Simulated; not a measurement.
# ZnSb2O: one candidate of a structure search, part 2 of 4

Aim: relax a trial structure of ZnSb2O and see where it ends.

DFT PBE, scalar-relativistic, plane waves, PAW. The steps go on from the part before.

**3. Coarse relaxation**

Contents of input.yaml:

```yaml
crystal:
  lattice:
    - [0.0, 4.67640003, 4.67640003]
    - [4.67640003, 0.0, 4.67640003]
    - [4.67640003, 4.67640003, 0.0]
  atoms:
    - { symbol: Zn, position: [0.0, 0.0, 0.0] }
    - { symbol: Zn, position: [0.25, 0.25, 0.25] }
    - { symbol: Sb, position: [0.125, 0.125, 0.125] }
    - { symbol: Sb, position: [0.125, 0.125, 0.625] }
    - { symbol: Sb, position: [0.125, 0.625, 0.125] }
    - { symbol: Sb, position: [0.625, 0.125, 0.125] }
    - { symbol: O, position: [0.75, 0.75, 0.75] }
    - { symbol: O, position: [0.5, 0.5, 0.5] }
basis:
  ecutwfc: 420
kpoints:
  mp_grid: { grid: [4, 4, 4] }
hamiltonian:
  xc: pbe
scf:
  occupations: { method: gaussian, width: 0.1 }
  lower_state_search: "off"
output:
  forces: true
  stress: true
  eigenvalues: true
relax:
  adjacent_minimum: "off"
  f_tol: 0.04
  max_steps: 70
  cell: { stress_tol: 0.4 }
```

Launch:

```bash
> dft run input.yaml --threads 1 --pin off --max-ram 2560MiB --backend cpu --events-out ev --progress --plain --runs-dir out
```

Log:

```text
Warning: RAYON_NUM_THREADS=1 ignored (pool sized by the plan → 1); use --threads N
Engine: dft, x86_64-unknown-linux-gnu
Pseudopotentials: kind: paw
Pseudopotential: Zn, paw, valence charge 12, recommended cutoff 420 eV (normal), Zn.paw
Pseudopotential: Sb, paw, valence charge 15, recommended cutoff 420 eV (normal), Sb.paw
Pseudopotential: O, paw, valence charge 6, recommended cutoff 420 eV (normal), O.paw
Functional definition: PBE
  parameter kappa = 0.804
  parameter beta = 0.06672455060314922
  exchange = pbe_x(kappa = kappa, mu = beta*pi^2/3)
  correlation = pbe_c(beta = beta)
Crystal: 8 atoms, lattice volume = 204.534 Å³
Basis set: ecut = 420 eV, 4015 PW (Γ), exchange–correlation on 90×90×90 points (8 copies of the dense FFT grid, shifted against one another)
Bands: 58, of which v1, the nominal top of the filled ones, is band 48 counted from 1 (47 counted from 0)
Symmetry: 48 space group operations
Space group: Fd-3m (ITA 227), of the structure as read, at distance tolerance 5.9e-5 Å
k-points: 8 of 64
Non-local potential: Zn, projectors of the file, l = 0: 2, l = 1: 2, l = 2: 3, l = 3: 1
Non-local potential: Sb, projectors of the file, l = 0: 2, l = 1: 2, l = 2: 2, l = 3: 2
Non-local potential: O, projectors of the file, l = 0: 2, l = 1: 2, l = 2: 1
PAW form: soft (Blöchl's): semilocal exchange-correlation on the pseudo side does not see the compensation charge
PAW one-centre angular grid: Zn, 590 points (default); XC on 64 Gauss nodes
PAW one-centre angular grid: Sb, 590 points (default); XC on 64 Gauss nodes
PAW one-centre angular grid: O, 110 points (default); XC on 64 Gauss nodes
Initial density: superposition of atomic densities (neutral atoms: chi_scale 0, normalization atom), corrected by the library's trained network
Initial wavefunctions: pseudopotential atomic-orbital guess
Functional: x = pbe(κ = 0.804, μ = 0.2195149727645171), c = pbe(β = 0.06672455060314922)
SCF iter   1: F=—  HF=-33678.776460 eV  |F-HF|=—  |Δ(HF+E_count)|=         —  Δρ=9.72e-3  dr2=2.43e-1  ethr=1.77e-3  ⟨swp⟩=11.6  Hψ=2316  notcnv=0
preconditioner: auto → LDOS  [metal: Δε(μ)=0.070 eV  Ē_g=10.429 eV  σ=0.100 eV  W_gap=0.38  n_scr=58 (ndim 8)  ℏωp=19.4 eV  f_vac=0.120  D(μ)=13.41/eV (n_scr^D=136)  β→1.0]
SCF iter   2: F=—  HF=-33678.773803 eV  |F-HF|=—  |Δ(HF+E_count)|=   2.66e-3  Δρ=3.27e-3  dr2=4.74e-2  ethr=2.53e-4  ⟨swp⟩=2.0  Hψ=701  notcnv=0  defer=22
SCF iter   3: F=—  HF=-33678.778168 eV  |F-HF|=—  |Δ(HF+E_count)|=   4.36e-3  Δρ=4.16e-3  dr2=2.69e-2  ethr=4.94e-5  ⟨swp⟩=2.0  Hψ=686  notcnv=0  defer=22
SCF iter   4: F=—  HF=-33678.769281 eV  |F-HF|=—  |Δ(HF+E_count)|=   8.89e-3  Δρ=7.96e-4  dr2=1.42e-3  ethr=2.80e-5  ⟨swp⟩=2.0  Hψ=668  notcnv=0  defer=22
SCF iter   5: F=—  HF=-33678.769228 eV  |F-HF|=—  |Δ(HF+E_count)|=   5.37e-5  Δρ=1.57e-4  dr2=5.33e-5  ethr=1.48e-6  ⟨swp⟩=2.0  Hψ=524  notcnv=0  defer=22
SCF iter   6: F=—  HF=-33678.769093 eV  |F-HF|=—  |Δ(HF+E_count)|=   1.34e-4  Δρ=7.27e-5  dr2=1.22e-5  ethr=5.55e-8  ⟨swp⟩=2.6  Hψ=814  notcnv=0  defer=22
SCF iter   7: F=—  HF=-33678.769091 eV  |F-HF|=—  |Δ(HF+E_count)|=   2.23e-6  Δρ=1.57e-5  dr2=3.68e-7  ethr=1.27e-8  ⟨swp⟩=3.0  Hψ=917  notcnv=0  defer=22
SCF iter   8: F=-33678.769091 eV  HF=-33678.769091 eV  |F-HF|=9.05e-9  |Δ(HF+E_count)|=   8.15e-8  Δρ=2.42e-6  dr2=1.04e-8  ethr=1.04e-10  ⟨swp⟩=11.6  Hψ=2231  notcnv=0
SCF 1 converged in 8 iterations: F = -33678.769091 eV  dr2 = 1.04e-8
relax step   1: F+E_penalty+E_count = -33678.76909106 eV  Δ(F+E_penalty+E_count) = +0.000e0 eV  max|allowed force component| = 1.041e-17 eV/Å  Δτ_max = 0.0000 Å  P = +43.462 GPa  Ω = 204.534 Å³  (8 SCF iters, dr2 threshold 1.00e-7 eV, accepted)
Crystal: 8 atoms, lattice volume = 235.929 Å³
Basis set: ecut = 420 eV, 4645 PW (Γ), exchange–correlation on 90×90×90 points (8 copies of the dense FFT grid, shifted against one another)
Initial density: handed on by an earlier stage of this run
Initial wavefunctions: those handed on with the density
SCF iter   1: F=—  HF=-33685.346297 eV  |F-HF|=—  |Δ(HF+E_count)|=         —  Δρ=2.88e-2  dr2=4.11e0  ethr=3.10e-3  ⟨swp⟩=11.4  Hψ=2356  notcnv=0
preconditioner: auto → LDOS  [metal: Δε(μ)=0.003 eV  Ē_g=9.710 eV  σ=0.100 eV  W_gap=0.02  n_scr=58 (ndim 8)  ℏωp=18.1 eV  f_vac=0.170  D(μ)=14.40/eV (n_scr^D=136)  β→1.0]
SCF iter   2: F=—  HF=-33685.147468 eV  |F-HF|=—  |Δ(HF+E_count)|=   1.99e-1  Δρ=9.93e-3  dr2=3.01e-1  ethr=3.10e-3  ⟨swp⟩=1.0  Hψ=536  notcnv=0  defer=4
SCF iter   3: F=—  HF=-33685.162511 eV  |F-HF|=—  |Δ(HF+E_count)|=   1.50e-2  Δρ=6.27e-3  dr2=8.00e-2  ethr=3.14e-4  ⟨swp⟩=2.0  Hψ=692  notcnv=0  defer=27
SCF iter   4: F=—  HF=-33685.136277 eV  |F-HF|=—  |Δ(HF+E_count)|=   2.62e-2  Δρ=2.38e-3  dr2=1.78e-2  ethr=8.34e-5  ⟨swp⟩=2.0  Hψ=721  notcnv=0  defer=27
SCF iter   5: F=—  HF=-33685.134908 eV  |F-HF|=—  |Δ(HF+E_count)|=   1.37e-3  Δρ=3.43e-4  dr2=2.74e-4  ethr=1.85e-5  ⟨swp⟩=2.0  Hψ=507  notcnv=0  defer=27
SCF iter   6: F=—  HF=-33685.134864 eV  |F-HF|=—  |Δ(HF+E_count)|=   4.45e-5  Δρ=1.03e-4  dr2=2.61e-5  ethr=2.86e-7  ⟨swp⟩=2.0  Hψ=643  notcnv=0  defer=27
SCF iter   7: F=—  HF=-33685.134864 eV  |F-HF|=—  |Δ(HF+E_count)|=   5.77e-7  Δρ=3.35e-5  dr2=2.01e-6  ethr=2.72e-8  ⟨swp⟩=1.1  Hψ=439  notcnv=0  defer=27
SCF iter   8: F=-33685.134865 eV  HF=-33685.134865 eV  |F-HF|=7.60e-8  |Δ(HF+E_count)|=   6.51e-7  Δρ=4.13e-6  dr2=3.79e-8  ethr=8.33e-10  ⟨swp⟩=12.6  Hψ=2257  notcnv=0
SCF 2 converged in 8 iterations: F = -33685.134865 eV  dr2 = 3.79e-8
relax step   2: F+E_penalty+E_count = -33685.13486478 eV  Δ(F+E_penalty+E_count) = -6.366e0 eV  max|allowed force component| = 9.353e-17 eV/Å  Δτ_max = 0.0000 Å  P = +23.817 GPa  Ω = 235.929 Å³  energy of the carried Pulay correction = -3.791e-2 eV  (8 SCF iters, dr2 threshold 8.00e-7 eV, accepted)
Crystal: 8 atoms, lattice volume = 270.382 Å³
Basis set: ecut = 420 eV, 5209 PW (Γ), exchange–correlation on 90×90×90 points (8 copies of the dense FFT grid, shifted against one another)
SCF iter   1: F=—  HF=-33689.041501 eV  |F-HF|=—  |Δ(HF+E_count)|=         —  Δρ=3.28e-2  dr2=6.35e0  ethr=3.10e-3  ⟨swp⟩=9.6  Hψ=2190  notcnv=0
preconditioner: auto → LDOS  [metal: Δε(μ)=0.059 eV  Ē_g=9.066 eV  σ=0.100 eV  W_gap=0.32  n_scr=58 (ndim 8)  ℏωp=16.9 eV  f_vac=0.250  D(μ)=15.74/eV (n_scr^D=168)  β→1.0]
SCF iter   2: F=—  HF=-33688.792974 eV  |F-HF|=—  |Δ(HF+E_count)|=   2.49e-1  Δρ=9.31e-3  dr2=2.72e-1  ethr=3.10e-3  ⟨swp⟩=1.0  Hψ=536  notcnv=0  defer=6
SCF iter   3: F=—  HF=-33688.827277 eV  |F-HF|=—  |Δ(HF+E_count)|=   3.43e-2  Δρ=7.36e-3  dr2=9.85e-2  ethr=2.84e-4  ⟨swp⟩=2.8  Hψ=710  notcnv=0  defer=27
SCF iter   4: F=—  HF=-33688.781764 eV  |F-HF|=—  |Δ(HF+E_count)|=   4.55e-2  Δρ=1.65e-3  dr2=1.12e-2  ethr=1.03e-4  ⟨swp⟩=2.0  Hψ=784  notcnv=0  defer=18
SCF iter   5: F=—  HF=-33688.782547 eV  |F-HF|=—  |Δ(HF+E_count)|=   7.84e-4  Δρ=3.77e-4  dr2=2.63e-4  ethr=1.17e-5  ⟨swp⟩=1.0  Hψ=438  notcnv=0  defer=18
SCF iter   6: F=—  HF=-33688.782500 eV  |F-HF|=—  |Δ(HF+E_count)|=   4.73e-5  Δρ=8.43e-5  dr2=2.08e-5  ethr=2.74e-7  ⟨swp⟩=2.0  Hψ=665  notcnv=0  defer=18
SCF iter   7: F=—  HF=-33688.782499 eV  |F-HF|=—  |Δ(HF+E_count)|=   9.15e-7  Δρ=1.76e-5  dr2=1.09e-6  ethr=2.17e-8  ⟨swp⟩=2.0  Hψ=633  notcnv=0  defer=18
SCF iter   8: F=-33688.782499 eV  HF=-33688.782500 eV  |F-HF|=1.31e-7  |Δ(HF+E_count)|=   5.63e-7  Δρ=7.33e-6  dr2=1.45e-7  ethr=8.33e-10  ⟨swp⟩=12.6  Hψ=2286  notcnv=0
SCF 3 converged in 8 iterations: F = -33688.782499 eV  dr2 = 1.45e-7
relax step   3: F+E_penalty+E_count = -33688.78249941 eV  Δ(F+E_penalty+E_count) = -3.648e0 eV  max|allowed force component| = 8.760e-17 eV/Å  Δτ_max = 0.0000 Å  P = +11.501 GPa  Ω = 270.382 Å³  energy of the carried Pulay correction = -7.380e-2 eV  (8 SCF iters, dr2 threshold 8.00e-7 eV, accepted)
[... from here on, the SCF cycles and remarks between the steps are left out ...]
relax step   4: F+E_penalty+E_count = -33690.37620957 eV  Δ(F+E_penalty+E_count) = -1.594e0 eV  max|allowed force component| = 4.857e-17 eV/Å  Δτ_max = 0.0000 Å  P = +2.845 GPa  Ω = 308.037 Å³  energy of the carried Pulay correction = -1.076e-1 eV  (8 SCF iters, dr2 threshold 8.00e-7 eV, accepted)
relax step   5: F+E_penalty+E_count = -33690.49529340 eV  Δ(F+E_penalty+E_count) = -1.191e-1 eV  max|allowed force component| = 5.204e-17 eV/Å  Δτ_max = 0.0000 Å  P = +0.030 GPa  Ω = 322.788 Å³  energy of the carried Pulay correction = -1.196e-1 eV  (7 SCF iters, dr2 threshold 8.00e-7 eV, accepted)
relax step   6: F+E_penalty+E_count = -33691.55257429 eV  Δ(F+E_penalty+E_count) = -1.057e0 eV  max|allowed force component| = 4.872e-17 eV/Å  Δτ_max = 0.0000 Å  P = +4.107 GPa  Ω = 322.788 Å³  stress off target by 4.11e0 GPa  SCF on the basis re-selected at this cell (its energy is not comparable with the rows above)  (9 SCF iters)
relax step   7: F+E_penalty+E_count = -33691.97309984 eV  Δ(F+E_penalty+E_count) = -4.205e-1 eV  max|allowed force component| = 8.540e-17 eV/Å  Δτ_max = 0.0000 Å  P = +2.117 GPa  Ω = 345.879 Å³  energy of the carried Pulay correction = -1.963e-2 eV  (7 SCF iters, dr2 threshold 8.00e-7 eV, accepted)
relax step   8: F+E_penalty+E_count = -33692.14856448 eV  Δ(F+E_penalty+E_count) = -1.755e-1 eV  max|allowed force component| = 1.058e-16 eV/Å  Δτ_max = 0.0000 Å  P = +0.358 GPa  Ω = 374.331 Å³  energy of the carried Pulay correction = -5.761e-2 eV  (8 SCF iters, dr2 threshold 8.00e-7 eV, accepted)
relax step   9: F+E_penalty+E_count = -33692.20759147 eV  Δ(F+E_penalty+E_count) = -5.903e-2 eV  max|allowed force component| = 7.420e-17 eV/Å  Δτ_max = 0.0000 Å  P = +0.431 GPa  Ω = 374.331 Å³  stress off target by 4.31e-1 GPa  SCF on the basis re-selected at this cell (its energy is not comparable with the rows above)  (9 SCF iters)
relax step  10: F+E_penalty+E_count = -33692.21517540 eV  Δ(F+E_penalty+E_count) = -7.584e-3 eV  max|allowed force component| = 6.361e-17 eV/Å  Δτ_max = 0.0000 Å  P = +0.086 GPa  Ω = 382.006 Å³  energy of the carried Pulay correction = -4.620e-3 eV  (7 SCF iters, dr2 threshold 4.64e-7 eV, accepted)
iter 1 solved again at ethr=1.54e-5 eV; its pass at ethr=3.10e-3 eV (dr2=1.48e-2 eV) is discarded
SCF iter   1: F=—  HF=-33692.213436 eV  |F-HF|=—  |Δ(HF+E_count)|=         —  Δρ=1.50e-4  dr2=2.77e-5  ethr=1.54e-5  ⟨swp⟩=2.1  Hψ=2840  notcnv=0
eigensolver tolerance schedule: the retry pair's looser diagonalisation over-reported the residual by 533.03 of it (diagonalisation noise at an unbounded share of the residual, at the tolerance the schedule requests for it); recorded, not acted on — ethr = c·dr2/N_el stays at c = 1.0e-1
preconditioner: auto → LDOS  [metal: Δε(μ)=0.005 eV  Ē_g=7.671 eV  σ=0.100 eV  W_gap=0.03  n_scr=58 (ndim 8)  ℏωp=14.2 eV  f_vac=0.361  D(μ)=43.01/eV (n_scr^D=608)  β→1.0]
SCF iter   2: F=—  HF=-33692.219814 eV  |F-HF|=—  |Δ(HF+E_count)|=   6.38e-3  Δρ=6.98e-5  dr2=2.51e-5  ethr=2.88e-8  ⟨swp⟩=3.0  Hψ=925  notcnv=0
SCF iter   3: F=—  HF=-33692.219792 eV  |F-HF|=—  |Δ(HF+E_count)|=   2.17e-5  Δρ=3.23e-5  dr2=6.78e-6  ethr=2.61e-8  ⟨swp⟩=2.0  Hψ=542  notcnv=0
SCF iter   4: F=—  HF=-33692.219752 eV  |F-HF|=—  |Δ(HF+E_count)|=   4.07e-5  Δρ=2.62e-5  dr2=3.93e-6  ethr=7.06e-9  ⟨swp⟩=2.0  Hψ=544  notcnv=0
SCF iter   5: F=—  HF=-33692.219763 eV  |F-HF|=—  |Δ(HF+E_count)|=   1.18e-5  Δρ=7.67e-6  dr2=3.07e-7  ethr=4.10e-9  ⟨swp⟩=1.9  Hψ=506  notcnv=0
SCF iter   6: F=-33692.219771 eV  HF=-33692.219771 eV  |F-HF|=4.33e-9  |Δ(HF+E_count)|=   7.55e-6  Δρ=9.09e-7  dr2=3.07e-9  ethr=5.33e-12  ⟨swp⟩=6.9  Hψ=2307  notcnv=0
SCF 11 converged in 6 iterations: F = -33692.219771 eV  dr2 = 3.07e-9
relax step  11: F+E_penalty+E_count = -33692.21977092 eV  Δ(F+E_penalty+E_count) = -4.596e-3 eV  max|allowed force component| = 5.016e-17 eV/Å  Δτ_max = 0.0000 Å  P = +0.085 GPa  Ω = 382.006 Å³  stress off target by 8.45e-2 GPa  SCF on the basis re-selected at this cell (its energy is not comparable with the rows above)  (6 SCF iters)
basis re-selected at this cell: Δ(F+E_penalty+E_count) = -4.596e-3 eV, ΔP = -0.001 GPa vs the last step (what re-selecting the basis moved, of the pressure what is left beyond the Pulay correction that the steps carried, after the strain that the cell walked since its last selection, with what the two solves' SCF thresholds leave and, on support functions, any second-order correction that the steps lacked; it is no measure of the basis error at this ecutwfc). This SCF's stress stands 8.45e-2 GPa from its target on what of the cell is left free (relax.cell.stress_tol is 4.00e-1 GPa) and its largest allowed force component is 5.02e-17 eV/Å (relax.f_tol is 4.00e-2 eV/Å): within both
SCF converged after 6 iterations
Free energy (F): -33692.219771 eV
Harris-Foulkes:  -33692.219771 eV  (|F-HF|=4.33e-9)
Internal energy: -33692.004679 eV  (E = F + TS)
E sigma→0 (E₀):  -33692.112225 eV
Entropy (-TS):   -0.215092 eV (-26.887 meV/atom)
Fermi energy:    0.542280 eV
--- Per-component energies (eV) ---
  E_band       = -1420.741016
  E_kinetic    = 1414.967950
  E_local      = -17006.318956  (includes V_loc(G=0)·N_el)
  E_nonlocal   = 2764.984108
  E_hartree    = 7441.605842
  E_xc         = -961.760551
  E_vxc        = -657.374927  (∫ρ·V_xc dr)
  E_paw        = -22258.948197  (= ΣΔE_a)
  E_vpaw       = -2820.212132  (= ΣTr[D̂ρ^β])
  E_aug_tail   = 0.003751  (compensation charges beyond the density's cutoff)
  E_ewald      = -5086.538626
  E_smearing   = -0.215092  (= −TS)
  E_closure    = 0.000000  (closes the sum)
  Σ components = -33692.219771   (vs F -33692.219771, Δ=0.00e0)
--- Forces (eV/Å), atoms counted from 1 ---
  atom   1  Zn     0.00000000    -0.00000000    -0.00000000
  atom   2  Zn     0.00000000     0.00000000     0.00000000
  atom   3  Sb     0.00000000    -0.00000000    -0.00000000
  atom   4  Sb     0.00000000     0.00000000    -0.00000000
  atom   5  Sb     0.00000000    -0.00000000     0.00000000
  atom   6  Sb     0.00000000    -0.00000000    -0.00000000
  atom   7  O     -0.00000000    -0.00000000    -0.00000000
  atom   8  O     -0.00000000     0.00000000     0.00000000
  max |Σ_I F_I| component: 1.62e-17 eV/Å
--- Stress (GPa, compression-positive) ---
        0.084545       0.000000       0.000000
        0.000000       0.084545       0.000000
        0.000000       0.000000       0.084545
  P = ⅓ Tr σ = 0.0845 GPa (0.845 kbar)
--- Band table (eV; the first three rows and the last of 8) ---
  k-point 0: bands = ["-28.4931", "-28.4931", "-28.4931", "-28.4926", "-28.4926", "-28.4913", "-28.4913", "-28.4913", "-28.4851", "-28.4749", "-28.4749", "-28.4749", "-28.4453", "-28.4453", "-28.4438", "-28.4438", "-28.4438", "-28.4361", "-28.4361", "-28.4361", "-14.2693", "-14.2653", "-9.5884", "-8.4959", "-8.4959", "-8.4959", "-7.1699", "-7.1699", "-7.1699", "-7.0090", "-7.0090", "-6.9468", "-6.9468", "-6.4258", "-6.4258", "-6.4258", "-5.6867", "-1.9295", "-1.9295", "-1.9295", "-0.0316", "-0.0316", "0.4134", "0.4134", "0.4134", "0.4574", "0.4574", "0.4574", "1.4470", "1.4470", "1.4470", "1.5046", "1.6597", "1.6597", "1.6597", "4.6406", "4.6406", "4.6406"]
  k-point 1: bands = ["-28.4931", "-28.4929", "-28.4929", "-28.4925", "-28.4925", "-28.4915", "-28.4915", "-28.4913", "-28.4840", "-28.4759", "-28.4749", "-28.4749", "-28.4449", "-28.4449", "-28.4439", "-28.4431", "-28.4431", "-28.4372", "-28.4372", "-28.4361", "-14.2688", "-14.2657", "-9.4991", "-8.6424", "-8.4967", "-8.4967", "-7.1677", "-7.1677", "-7.1506", "-7.0026", "-7.0026", "-6.9532", "-6.9532", "-6.7457", "-6.4363", "-6.4363", "-5.0677", "-2.1053", "-1.7905", "-1.7905", "-0.0258", "-0.0258", "0.1230", "0.4300", "0.4300", "0.4529", "0.4793", "0.4793", "0.5396", "1.0686", "1.0686", "1.5258", "1.5258", "1.6627", "2.5084", "5.0008", "5.1494", "5.1494"]
  k-point 2: bands = ["-28.4931", "-28.4928", "-28.4928", "-28.4923", "-28.4923", "-28.4919", "-28.4919", "-28.4913", "-28.4825", "-28.4773", "-28.4748", "-28.4748", "-28.4448", "-28.4448", "-28.4441", "-28.4414", "-28.4414", "-28.4392", "-28.4392", "-28.4361", "-14.2682", "-14.2663", "-9.3672", "-8.8324", "-8.4975", "-8.4975", "-7.1656", "-7.1656", "-7.1151", "-6.9930", "-6.9930", "-6.9628", "-6.9628", "-6.9299", "-6.4468", "-6.4468", "-4.5012", "-2.4087", "-1.6281", "-1.6281", "-0.3178", "0.1832", "0.1832", "0.1929", "0.1929", "0.4164", "0.4861", "0.5818", "0.5818", "0.5951", "0.5951", "1.5121", "1.5121", "1.6658", "2.8939", "5.6209", "5.6211", "5.6211"]
  k-point 7: bands = ["-28.4929", "-28.4929", "-28.4925", "-28.4925", "-28.4921", "-28.4921", "-28.4917", "-28.4917", "-28.4799", "-28.4799", "-28.4747", "-28.4747", "-28.4446", "-28.4446", "-28.4426", "-28.4426", "-28.4402", "-28.4402", "-28.4382", "-28.4382", "-14.2672", "-14.2672", "-9.1178", "-9.1178", "-8.4992", "-8.4992", "-7.1610", "-7.1610", "-7.0541", "-7.0541", "-6.9782", "-6.9782", "-6.9767", "-6.9767", "-6.4692", "-6.4692", "-3.5277", "-3.5277", "-1.2549", "-1.2549", "-0.2665", "-0.2665", "0.0700", "0.0700", "0.4680", "0.4680", "0.5066", "0.5066", "0.5524", "0.5524", "1.0051", "1.0051", "1.0499", "1.0499", "4.5550", "4.5550", "6.5119", "6.5119"]
--- Relaxed structure (8 steps of the walk, 8 accepted, 3 SCFs on fresh bases) ---
  F+E_penalty+E_count = -33692.21977092 eV   max|allowed force component| = 5.016e-17 eV/Å   (the final SCF, on the basis selected at the relaxed cell)
  cell:  # Å, volume = 382.0059 Å³
    - [-4.36928151820797e-33, 5.758994975443878, 5.758994975443878]
    - [5.758994975443878, -2.4712554359543614e-33, 5.758994975443878]
    - [5.758994975443878, 5.758994975443878, 4.063559196234233e-33]
  atoms:
    - { symbol: Zn, position: [-3.3639656497916e-35, 2.7693980436612533e-35, 7.337580947582692e-35] }
    - { symbol: Zn, position: [0.24999999999999997, 0.24999999999999997, 0.24999999999999997] }
    - { symbol: Sb, position: [0.12499999999999999, 0.12499999999999999, 0.12499999999999999] }
    - { symbol: Sb, position: [0.12499999999999999, 0.12499999999999999, 0.6249999999999999] }
    - { symbol: Sb, position: [0.125, 0.6249999999999999, 0.125] }
    - { symbol: Sb, position: [0.6249999999999999, 0.125, 0.125] }
    - { symbol: O, position: [0.7499999999999999, 0.7499999999999999, 0.7499999999999999] }
    - { symbol: O, position: [0.49999999999999994, 0.49999999999999994, 0.49999999999999994] }
```

It took 2.2 min on 1 thread of Intel Xeon at 2.70GHz, shared host; peak memory 0.69 GiB.

Step by step:

```
step  E - E(step 1) (eV/cell)  largest force component (eV/Å)  pressure (GPa)  volume (Å³)
   1                   0.0000                          0.0000           43.46       204.53
   2                  -6.3658                          0.0000           23.82       235.93
   3                 -10.0134                          0.0000           11.50       270.38
   4                 -11.6071                          0.0000            2.84       308.04
   5                 -11.7262                          0.0000            0.03       322.79
   6                 -12.7835                          0.0000            4.11       322.79
   7                 -13.2040                          0.0000            2.12       345.88
   8                 -13.3795                          0.0000            0.36       374.33
   9                 -13.4385                          0.0000            0.43       374.33
  10                 -13.4461                          0.0000            0.09       382.01
  11                 -13.4507                          0.0000            0.08       382.01
```

Step 1 is the start. Steps 6, 9, 11 each repeat the geometry before them on a plane-wave basis chosen anew, so the energy can jump there without any move.

Lengths and angles in the start's conventional setting:

|  | before | after | change |
| --- | --- | --- | --- |
| a (Å) | 9.353 | 11.518 | +23.2 % |
| b (Å) | 9.353 | 11.518 | +23.2 % |
| c (Å) | 9.353 | 11.518 | +23.2 % |
| volume (Å³/atom) | 25.57 | 47.75 | +86.8 % |
| shortest distance (Å) | 2.025 | 2.494 | +23.2 % |
| space group (0.01 Å) | Fd-3m | Fd-3m | same |

The run keeps the 48 symmetry operations of the start, so it could not have lowered the symmetry.

(Continued in part 3 of 4.)
